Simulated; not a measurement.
# OsSe3: a trial structure relaxed, part 2 of 2

The task: take a trial cell of OsSe3 to zero force and stress.

DFT PBE, scalar-relativistic, plane waves, PAW. The steps go on from the part before.

## 4. Another rough relaxation

The end of the coarse run is made exact in the group found at a tolerance of 0.06 Å and reduced to its primitive cell.

Contents of input.yaml:

```yaml
crystal:
  lattice:
    - [-2.6425912236, 2.6425912236, 2.6425912236]
    - [2.6425912236, -2.6425912236, 2.6425912236]
    - [2.6425912236, 2.6425912236, -2.6425912236]
  atoms:
    - { symbol: Os, position: [0.0, 0.0, 0.0], spin: 0.19 }
    - { symbol: Se, position: [0.0, 0.5, 0.5] }
    - { symbol: Se, position: [0.5, 0.0, 0.5] }
    - { symbol: Se, position: [0.5, 0.5, 0.0] }
basis:
  ecutwfc: 420
kpoints:
  mp_grid: { grid: [6, 6, 6] }
hamiltonian:
  xc: pbe
scf:
  occupations: { method: gaussian, width: 0.1 }
  lower_state_search: "off"
output:
  forces: true
  stress: true
  eigenvalues: true
  populations: true
magnetization:
  spin_polarized: true
relax:
  adjacent_minimum: "off"
  f_tol: 0.04
  max_steps: 70
  cell: { stress_tol: 0.4 }
```

Launch:

```
dft run input.yaml --threads 1 --pin off --max-ram 2048MiB --backend cpu --events-out ev --progress --plain --runs-dir out
```

The log of the run, shortened:

```text
Warning: RAYON_NUM_THREADS=1 ignored (pool sized by the plan → 1); use --threads N
[...]
Pseudopotentials: kind: paw
Pseudopotential: Os, paw, valence charge 16, recommended cutoff 420 eV (normal), Os.paw
Pseudopotential: Se, paw, valence charge 16, recommended cutoff 420 eV (normal), Se.paw
Functional definition: PBE
[...]
Crystal: 4 atoms, lattice volume = 73.816 Å³
Basis set: ecut = 420 eV, 1433 PW (Γ), exchange–correlation on 64×64×64 points (8 copies of the dense FFT grid, shifted against one another)
Bands: 39, of which v1, the nominal top of the filled ones, is band 32 counted from 1 (31 counted from 0)
Symmetry: 48 space group operations
Space group: Im-3m (ITA 229), of the structure as read, at distance tolerance 4.2e-5 Å
Magnetic group: BNS 229.140 (UNI 1642), of the structure as read, at distance tolerance 4.2e-5 Å
k-points: 16 of 216
[...]
Starting moments: Σ|m| = 0.19 μB on 1 of 4 sites
[...]
WARN: the starting moments were not kept: the SCF closed with an absolute magnetisation of 1.0e-5 μB, where they sum to 0.19 μB in size (1 site). That is at most 0.1 of that sum. Measured as dr2_m measures the in/out step, that magnetisation stands 1.3e-11 eV from none, at or under the [...]
--- Stress (GPa, compression-positive) ---
        0.383489      -0.000000      -0.000000
        0.000000       0.383489       0.000000
        0.000000       0.000000       0.383489
  P = ⅓ Tr σ = 0.3835 GPa (3.835 kbar)
--- Band table (eV; the first three rows and the last of 32) ---
[...]
--- Relaxed structure (1 steps of the walk, 1 accepted, 1 SCFs on fresh bases) ---
  F+E_penalty+E_count = -27789.38189320 eV   max|allowed force component| = 3.819e-29 eV/Å   (the final SCF, on the basis selected at the relaxed cell)
  cell:  # Å, volume = 73.8159 Å³
    - [-2.6425912236, 2.6425912236, 2.6425912236]
    - [2.6425912236, -2.6425912236, 2.6425912236]
    - [2.6425912236, 2.6425912236, -2.6425912236]
  atoms:
    - { symbol: Os, position: [0.0, 0.0, 0.0] }
    - { symbol: Se, position: [0.0, 0.49999999999999994, 0.49999999999999994] }
    - { symbol: Se, position: [0.49999999999999994, 0.0, 0.49999999999999994] }
    - { symbol: Se, position: [0.49999999999999994, 0.49999999999999994, 0.0] }
--- Löwdin populations: 4 sites ---
  site symbol       q [e]    m [muB]
     0     Os     15.8903    -0.0000
     1     Se     15.9312     0.0000
     2     Se     15.9312     0.0000
     3     Se     15.9312     0.0000
  spilling = 0.004938 (of n_electrons = 64.000000)
```

Wall time 14 s (1 thread of Arm Neoverse V1, shared host); peak memory 0.39 GiB.

Step by step:

```
step  energy from step 1 (eV/cell)  largest force component (eV/Å)  pressure (GPa)  volume (Å³)
   1                        0.0000                          0.0000            0.38        73.82
   2                        0.0000                          0.0000            0.38        73.82
```

Step 1 is the start. Step 2 repeats the geometry before it on a plane-wave basis chosen anew for that cell, so its energy need not be comparable with the rows above.

Lengths and angles in the start's conventional setting:

|  | before | after | change |
| --- | --- | --- | --- |
| a (Å) | 5.285 | 5.285 | 0.0 % |
| b (Å) | 5.285 | 5.285 | 0.0 % |
| c (Å) | 5.285 | 5.285 | 0.0 % |
| volume (Å³/atom) | 18.45 | 18.45 | 0.0 % |
| shortest distance (Å) | 2.643 | 2.643 | 0.0 % |
| space group (0.01 Å) | Im-3m | Im-3m | same |

The run keeps the 48 symmetry operations of the start, so it could not have lowered the symmetry.

By site:

| atom | Löwdin electrons |
| --- | --- |
| Os1 | 15.89 |
| Se2 | 15.93 |
| Se3 | 15.93 |
| Se4 | 15.93 |

The Löwdin counts miss 0.32 of the 64 electrons, which the atomic orbitals do not span, so they are no charges.

## 5. Relaxation on the finer mesh

The end of the coarse run is made exact in the group found at a tolerance of 0.06 Å and reduced to its primitive cell. The moments had died out, so spin is switched off.

Contents of input.yaml:

```yaml
crystal:
  lattice:
    - [-2.6425912236, 2.6425912236, 2.6425912236]
    - [2.6425912236, -2.6425912236, 2.6425912236]
    - [2.6425912236, 2.6425912236, -2.6425912236]
  atoms:
    - { symbol: Os, position: [0.0, 0.0, 0.0] }
    - { symbol: Se, position: [0.0, 0.5, 0.5] }
    - { symbol: Se, position: [0.5, 0.0, 0.5] }
    - { symbol: Se, position: [0.5, 0.5, 0.0] }
basis:
  ecutwfc: 420
kpoints:
  mp_grid: { grid: [12, 12, 12] }
hamiltonian:
  xc: pbe
scf:
  occupations: { method: gaussian, width: 0.1 }
output:
  forces: true
  stress: true
  eigenvalues: true
  write_density: true
  write_potential: true
  elf: true
  volumetric_format: npy
relax:
  adjacent_minimum: "off"
  f_tol: 0.01
  max_steps: 80
  cell: { stress_tol: 0.05 }
```

Launch:

```
dft run input.yaml --threads 1 --pin off --max-ram 2048MiB --backend cpu --events-out ev --progress --plain --runs-dir out
```

The log of the run, shortened:

```text
Warning: RAYON_NUM_THREADS=1 ignored (pool sized by the plan → 1); use --threads N
[...]
Pseudopotentials: kind: paw
Pseudopotential: Os, paw, valence charge 16, recommended cutoff 420 eV (normal), Os.paw
Pseudopotential: Se, paw, valence charge 16, recommended cutoff 420 eV (normal), Se.paw
Functional definition: PBE
[...]
Crystal: 4 atoms, lattice volume = 73.816 Å³
Basis set: ecut = 420 eV, 1433 PW (Γ), exchange–correlation on 64×64×64 points (8 copies of the dense FFT grid, shifted against one another)
Bands: 39, of which v1, the nominal top of the filled ones, is band 32 counted from 1 (31 counted from 0)
Symmetry: 48 space group operations
Space group: Im-3m (ITA 229), of the structure as read, at distance tolerance 4.2e-5 Å
k-points: 72 of 1728
[...]
SCF iter   1: F=—  HF=-27789.414195 eV  |F-HF|=—  |Δ(HF+E_count)|=         —  Δρ=6.57e-3  dr2=8.06e-2  ethr=1.77e-3  ⟨swp⟩=5.9  Hψ=10056  notcnv=0  defer=5
[...]
       -0.000502      -0.000000       0.000000
       -0.000000      -0.000502       0.000000
       -0.000000      -0.000000      -0.000502
  P = ⅓ Tr σ = -0.0005 GPa (-0.005 kbar)
--- Band table (eV; the first three rows and the last of 72) ---
[...]
--- Relaxed structure (3 steps of the walk, 3 accepted, 1 SCFs on fresh bases) ---
  F+E_penalty+E_count = -27789.40552918 eV   max|allowed force component| = 2.638e-29 eV/Å   (the final SCF, on the basis selected at the relaxed cell)
  cell:  # Å, volume = 73.9289 Å³
    - [-2.643938578240359, 2.643938578240359, 2.643938578240359]
    - [2.643938578240359, -2.643938578240359, 2.643938578240359]
    - [2.643938578240359, 2.643938578240359, -2.643938578240359]
  atoms:
    - { symbol: Os, position: [-4.839711273817441e-35, 7.715069148250734e-35, 5.114910542315979e-35] }
    - { symbol: Se, position: [1.324676335829639e-35, 0.49999999999999994, 0.49999999999999994] }
    - { symbol: Se, position: [0.49999999999999994, -2.714041749370671e-35, 0.49999999999999994] }
    - { symbol: Se, position: [0.49999999999999994, 0.49999999999999994, -1.7766639892356861e-35] }
```

Wall time 45 s (1 thread of Arm Neoverse V1, shared host); peak memory 0.45 GiB.

Relaxation path:

| step | E - E(step 1) (eV/cell) | largest force component (eV/Å) | pressure (GPa) | volume (Å³) |
| --- | --- | --- | --- | --- |
| 1 | 0.0000 | 0.0000 | 0.17 | 73.82 |
| 2 | 0.0000 | 0.0000 | -0.10 | 73.99 |
| 3 | 0.0000 | 0.0000 | 0.00 | 73.93 |
| 4 | -0.0001 | 0.0000 | 0.00 | 73.93 |

Step 1 is the start. Step 4 repeats the geometry before it on a plane-wave basis chosen anew for that cell, so its energy need not be comparable with the rows above.

Lengths and angles in the start's conventional setting:

|  | before | after | change |
| --- | --- | --- | --- |
| a (Å) | 5.285 | 5.288 | +0.1 % |
| b (Å) | 5.285 | 5.288 | +0.1 % |
| c (Å) | 5.285 | 5.288 | +0.1 % |
| volume (Å³/atom) | 18.45 | 18.48 | +0.2 % |
| shortest distance (Å) | 2.643 | 2.644 | +0.1 % |
| space group (0.01 Å) | Im-3m | Im-3m | same |

Forces and stress were held to the start's 48 operations: a distortion of lower symmetry was not tested.

Axes a, b and c in the maps are those of this run's conventional cell (a, b, c = 5.288, 5.288, 5.288 Å).

Density in a lattice plane of the grid's cell (edges 5.29 and 5.29 Å, at 0.000 of the third edge), which holds Os and Se.

Values in e/Å³, 12 rows by 12 columns:
```
 6.33  4.22  0.85  0.35  0.62  2.88  9.75  2.87  0.62  0.35  0.84  4.22
 1.25  0.85  0.34  0.19  0.29  0.58  0.83  0.58  0.29  0.19  0.34  0.84
 0.44  0.35  0.19  0.12  0.16  0.32  0.43  0.32  0.16  0.12  0.19  0.35
 0.89  0.62  0.29  0.16  0.26  0.56  0.83  0.56  0.26  0.16  0.29  0.62
 9.74  2.88  0.58  0.32  0.56  2.83  9.75  2.85  0.56  0.32  0.58  2.87
40.16  9.75  0.83  0.43  0.83  9.75 40.16  9.75  0.83  0.43  0.83  9.75
 9.74  2.87  0.58  0.32  0.56  2.85  9.75  2.83  0.56  0.32  0.58  2.88
 0.89  0.62  0.29  0.16  0.26  0.56  0.83  0.56  0.26  0.16  0.29  0.62
 0.44  0.35  0.19  0.12  0.16  0.32  0.43  0.32  0.16  0.12  0.19  0.35
 1.25  0.84  0.34  0.19  0.29  0.58  0.83  0.58  0.29  0.19  0.34  0.85
 6.33  4.22  0.84  0.35  0.62  2.87  9.75  2.88  0.62  0.35  0.85  4.22
 7.74  6.33  1.25  0.44  0.89  9.74 40.16  9.74  0.89  0.44  1.25  6.33
```
Columns run along the first of these edges and rows up along the second, over one cell in 12 and 12 even steps from the bottom left corner. Atoms in the plane (fractional): Os at (0.00, 0.00), Se at (0.50, 0.00), Se at (0.50, 0.50), Se at (0.00, 0.50).

ELF in the same plane.

Ten even steps from '0' (0.11) to '9' (0.80):
```
568621379973237997312686
677522368997779986322577
333322246889998864222333
111211013567776531011211
443310001246664210001334
887631002467776420013678
999863125789998752136899
789975457887778875457998
247987568863236886578974
015897679851015897679851
247987568863236886578974
789975457887778875457998
999863125789998752136899
887631002467776420013678
443310001246664210001334
111211013567776531011211
333322246889998864222333
677522368997779986322577
568621379973237997312686
147521479961016997412574
```
Columns run along the first of these edges and rows up along the second, over one cell in 24 and 20 even steps from the bottom left corner. Atoms in the plane (fractional): Os at (0.00, 0.00), Se at (0.50, 0.00), Se at (0.50, 0.50), Se at (0.00, 0.50).

Both are smooth fields of the valence electrons: close to the nuclei they are not physical.

Outside the cores ELF peaks at 0.81 in the shell around Se, 0.8 Å from Se.

## 6. The same system, input altered

Contents of input.yaml:

```yaml
crystal:
  lattice:
    - [-2.6439385782, 2.6439385782, 2.6439385782]
    - [2.6439385782, -2.6439385782, 2.6439385782]
    - [2.6439385782, 2.6439385782, -2.6439385782]
  atoms:
    - { symbol: Os, position: [0.0, 0.0, 0.0] }
    - { symbol: Se, position: [0.0, 0.5, 0.5] }
    - { symbol: Se, position: [0.5, 0.0, 0.5] }
    - { symbol: Se, position: [0.5, 0.5, 0.0] }
basis:
  ecutwfc: 420
kpoints:
  mp_grid: { grid: [12, 12, 12] }
hamiltonian:
  xc: pbe
scf:
  occupations: { method: gaussian, width: 0.1 }
  max_iter: 50
output:
  forces: true
  eigenvalues: true
  stress: true
total_charge: 6
```

Launch:

```
dft run input.yaml --threads 1 --pin off --max-ram 2048MiB --backend cpu --events-out ev --progress --plain --runs-dir out
```

The log of the run, shortened:

```text
Warning: RAYON_NUM_THREADS=1 ignored (pool sized by the plan → 1); use --threads N
[...]
Pseudopotentials: kind: paw
Pseudopotential: Os, paw, valence charge 16, recommended cutoff 420 eV (normal), Os.paw
Pseudopotential: Se, paw, valence charge 16, recommended cutoff 420 eV (normal), Se.paw
Functional definition: PBE
[...]
Crystal: 4 atoms, lattice volume = 73.929 Å³
Basis set: ecut = 420 eV, 1481 PW (Γ), exchange–correlation on 64×64×64 points (8 copies of the dense FFT grid, shifted against one another)
Bands: 35, of which v1, the nominal top of the filled ones, is band 29 counted from 1 (28 counted from 0)
Symmetry: 48 space group operations
Space group: Im-3m (ITA 229), of the structure as read, at distance tolerance 4.2e-5 Å
k-points: 72 of 1728
[...]
SCF iter   1: F=—  HF=-27894.037311 eV  |F-HF|=—  |Δ(HF+E_count)|=         —  Δρ=2.76e-1  dr2=4.66e1  ethr=1.77e-3  ⟨swp⟩=5.1  Hψ=8653  notcnv=0
[...]
SCF iter   9: F=-27868.282545 eV  HF=-27868.282545 eV  |F-HF|=8.20e-8  |Δ(HF+E_count)|=   4.98e-6  Δρ=9.60e-6  dr2=8.65e-8  ethr=1.72e-10  ⟨swp⟩=8.9  Hψ=12799  notcnv=0
[...]
SCF converged after 9 iterations
Free energy (F): -27868.282545 eV
[...]
E sigma→0 (E₀):  -27868.270836 eV
Entropy (-TS):   -0.023418 eV (-5.854 meV/atom)
Fermi energy:    11.925205 eV
[...]
--- Forces (eV/Å), atoms counted from 1 ---
  atom   1  Os    -0.00000000     0.00000000     0.00000000
  atom   2  Se    -0.00000000    -0.00000000    -0.00000000
  atom   3  Se     0.00000000    -0.00000000    -0.00000000
  atom   4  Se     0.00000000    -0.00000000     0.00000000
[...]
--- Stress (GPa, compression-positive) ---
        4.156267      -0.000000       0.000000
        0.000000       4.156267       0.000000
        0.000000      -0.000000       4.156267
  P = ⅓ Tr σ = 4.1563 GPa (41.563 kbar)
--- Band table (eV; the first three rows and the last of 72) ---
[...]
```

Run time: 13 s. Hardware: 1 thread of Arm Neoverse V1, shared host; peak memory 0.42 GiB.

## 7. A look at that input

The program finished normally. Convergence says nothing about whether the input makes sense.

Look at the input: total_charge is 6. The typed charge changes the electron count, so this is no longer the system that was meant.

To undo it: delete total_charge (the default then holds).

| run | ending | energy change | pressure (GPa) | gap (eV) | force (eV/Å) | cycles | time |
| --- | --- | --- | --- | --- | --- | --- | --- |
| step 5 | converged | - | 0.0 | 0.00 | 0.00 | - | 45 s |
| altered | converged | not comparable | 4.2 | 0.00 | 0.00 | 9 | 13 s |

A change of charge puts the total energy on another scale; the pressure goes from 0.0 to 4.2 GPa. A charged periodic cell is neutralised by a uniform background, so its energy and pressure also depend on the cell's size.

## 8. What came out

What follows sums up all 2 parts. Changes of volume or cell count from the first structure of part 1.

| quantity | value |
| --- | --- |
| symmetry at the end (tolerance 0.05 Å) | space group Im-3m (No. 229) |
| conventional cell | a = 5.288 Å, b = 5.288 Å, c = 5.288 Å, α = 90.00°, β = 90.00°, γ = 90.00° |
| volume | 18.48 Å³/atom |
| energy over the elements | +0.60 eV/atom |
| gap on the mesh | none (metal) |

**Reading.** The space group Im-3m (No. 229) is kept, and the volume per atom shrinks by 27.1 % from the first guess. The formation energy is positive, so the separate elements lie lower. No finished test with a distortion of lower symmetry is shown, so the end may be a saddle point. The runs treat Os without spin-orbit coupling. Other magnetic orders were not searched.
